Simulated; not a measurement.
# Sr5Bi3: the cost of one run

Program: an electronic-structure code. Level of theory: DFT PBE, scalar-relativistic, plane waves, PAW. These are calculated values, not measurements.

### Step 1. The structure to begin with

The structure is orthorhombic, space group Pnma (No. 62). The conventional cell has a = 13.610 Å, b = 10.270 Å, c = 8.949 Å, α = 90.00°, β = 90.00°, γ = 90.00°. Sr (site symmetry 1) has 4 Bi at 3.27 to 3.61 Å as nearest neighbours. Around Sr (site symmetry m) lie 5 Bi at 3.40 to 3.63 Å. Sr (site symmetry m) has 5 Bi at 3.48 to 3.54 Å and 6 Sr at 3.89 to 4.02 Å as nearest neighbours. Sr (site symmetry m) is surrounded by 5 Bi at 3.31 to 3.70 Å. Bi (site symmetry m) has 7 Sr at 3.27 to 3.48 Å as nearest neighbours. Bi (site symmetry 1) is surrounded by 8 Sr at 3.52 to 3.70 Å.

Coordinates:

```cif
data_structure
_symmetry_space_group_name_H-M 'Pnma'
_symmetry_Int_Tables_number 62
_cell_length_a 13.6103
_cell_length_b 10.2703
_cell_length_c 8.9494
_cell_angle_alpha 90.000
_cell_angle_beta 90.000
_cell_angle_gamma 90.000
_cell_volume 1250.97
loop_
_atom_site_label
_atom_site_type_symbol
_atom_site_symmetry_multiplicity
_atom_site_Wyckoff_symbol
_atom_site_fract_x
_atom_site_fract_y
_atom_site_fract_z
_atom_site_occupancy
Sr1 Sr 8 d 0.57847 0.54034 0.80844 1
Sr2 Sr 4 c 0.72545 0.75000 0.17752 1
Sr3 Sr 4 c 0.50470 0.75000 0.46408 1
Sr4 Sr 4 c 0.79328 0.75000 0.65199 1
Bi1 Bi 4 c 0.98486 0.75000 0.42403 1
Bi2 Bi 8 d 0.82905 0.51166 0.93662 1
```

(A quick probe on a coarse mesh, which set the mesh and smearing, is not shown.)

### Step 3. The relaxation

Contents of input.yaml:

```yaml
crystal:
  lattice:
    - [13.61033623, 0.0, 0.0]
    - [0.0, 10.27032081, 0.0]
    - [0.0, 0.0, 8.94939453]
  atoms:
    - { symbol: Sr, position: [0.57847086, 0.54033902, 0.80843816] }
    - { symbol: Sr, position: [0.07847086, 0.95966098, 0.69156184] }
    - { symbol: Sr, position: [0.42152914, 0.04033902, 0.19156184] }
    - { symbol: Sr, position: [0.92152914, 0.45966098, 0.30843816] }
    - { symbol: Sr, position: [0.42152914, 0.45966098, 0.19156184] }
    - { symbol: Sr, position: [0.92152914, 0.04033902, 0.30843816] }
    - { symbol: Sr, position: [0.57847086, 0.95966098, 0.80843816] }
    - { symbol: Sr, position: [0.07847086, 0.54033902, 0.69156184] }
    - { symbol: Sr, position: [0.72544538, 0.75, 0.17752054] }
    - { symbol: Sr, position: [0.22544538, 0.75, 0.32247946] }
    - { symbol: Sr, position: [0.27455462, 0.25, 0.82247946] }
    - { symbol: Sr, position: [0.77455462, 0.25, 0.67752054] }
    - { symbol: Sr, position: [0.50470178, 0.75, 0.46407836] }
    - { symbol: Sr, position: [0.00470178, 0.75, 0.03592164] }
    - { symbol: Sr, position: [0.49529822, 0.25, 0.53592164] }
    - { symbol: Sr, position: [0.99529822, 0.25, 0.96407836] }
    - { symbol: Sr, position: [0.79328328, 0.75, 0.6519901] }
    - { symbol: Sr, position: [0.29328328, 0.75, 0.8480099] }
    - { symbol: Sr, position: [0.20671672, 0.25, 0.3480099] }
    - { symbol: Sr, position: [0.70671672, 0.25, 0.1519901] }
    - { symbol: Bi, position: [0.98486344, 0.75, 0.42402646] }
    - { symbol: Bi, position: [0.48486343, 0.75, 0.07597354] }
    - { symbol: Bi, position: [0.01513657, 0.25, 0.57597354] }
    - { symbol: Bi, position: [0.51513657, 0.25, 0.92402646] }
    - { symbol: Bi, position: [0.82904966, 0.51166287, 0.93661937] }
    - { symbol: Bi, position: [0.32904966, 0.98833713, 0.56338063] }
    - { symbol: Bi, position: [0.17095034, 0.01166287, 0.06338063] }
    - { symbol: Bi, position: [0.67095034, 0.48833713, 0.43661937] }
    - { symbol: Bi, position: [0.17095034, 0.48833713, 0.06338063] }
    - { symbol: Bi, position: [0.67095034, 0.01166287, 0.43661937] }
    - { symbol: Bi, position: [0.82904966, 0.98833713, 0.93661937] }
    - { symbol: Bi, position: [0.32904966, 0.51166287, 0.56338063] }
basis:
  ecutwfc: 420
kpoints:
  mp_grid: { grid: [4, 4, 4] }
hamiltonian:
  xc: pbe
scf:
  occupations: { method: gaussian, width: 0.1 }
output:
  forces: true
  stress: true
  eigenvalues: true
relax:
  adjacent_minimum: "off"
  f_tol: 0.01
  max_steps: 80
  cell: { stress_tol: 0.05 }
```

Command:

```console
dft run input.yaml --threads 4 --pin off --max-ram 10240MiB --backend cpu --events-out ev --progress --plain --runs-dir out
```

Q: Estimate wall time and peak memory on 4 threads of Arm Neoverse V2, shared host.

About 20 min, with a peak of 7.9 GiB.
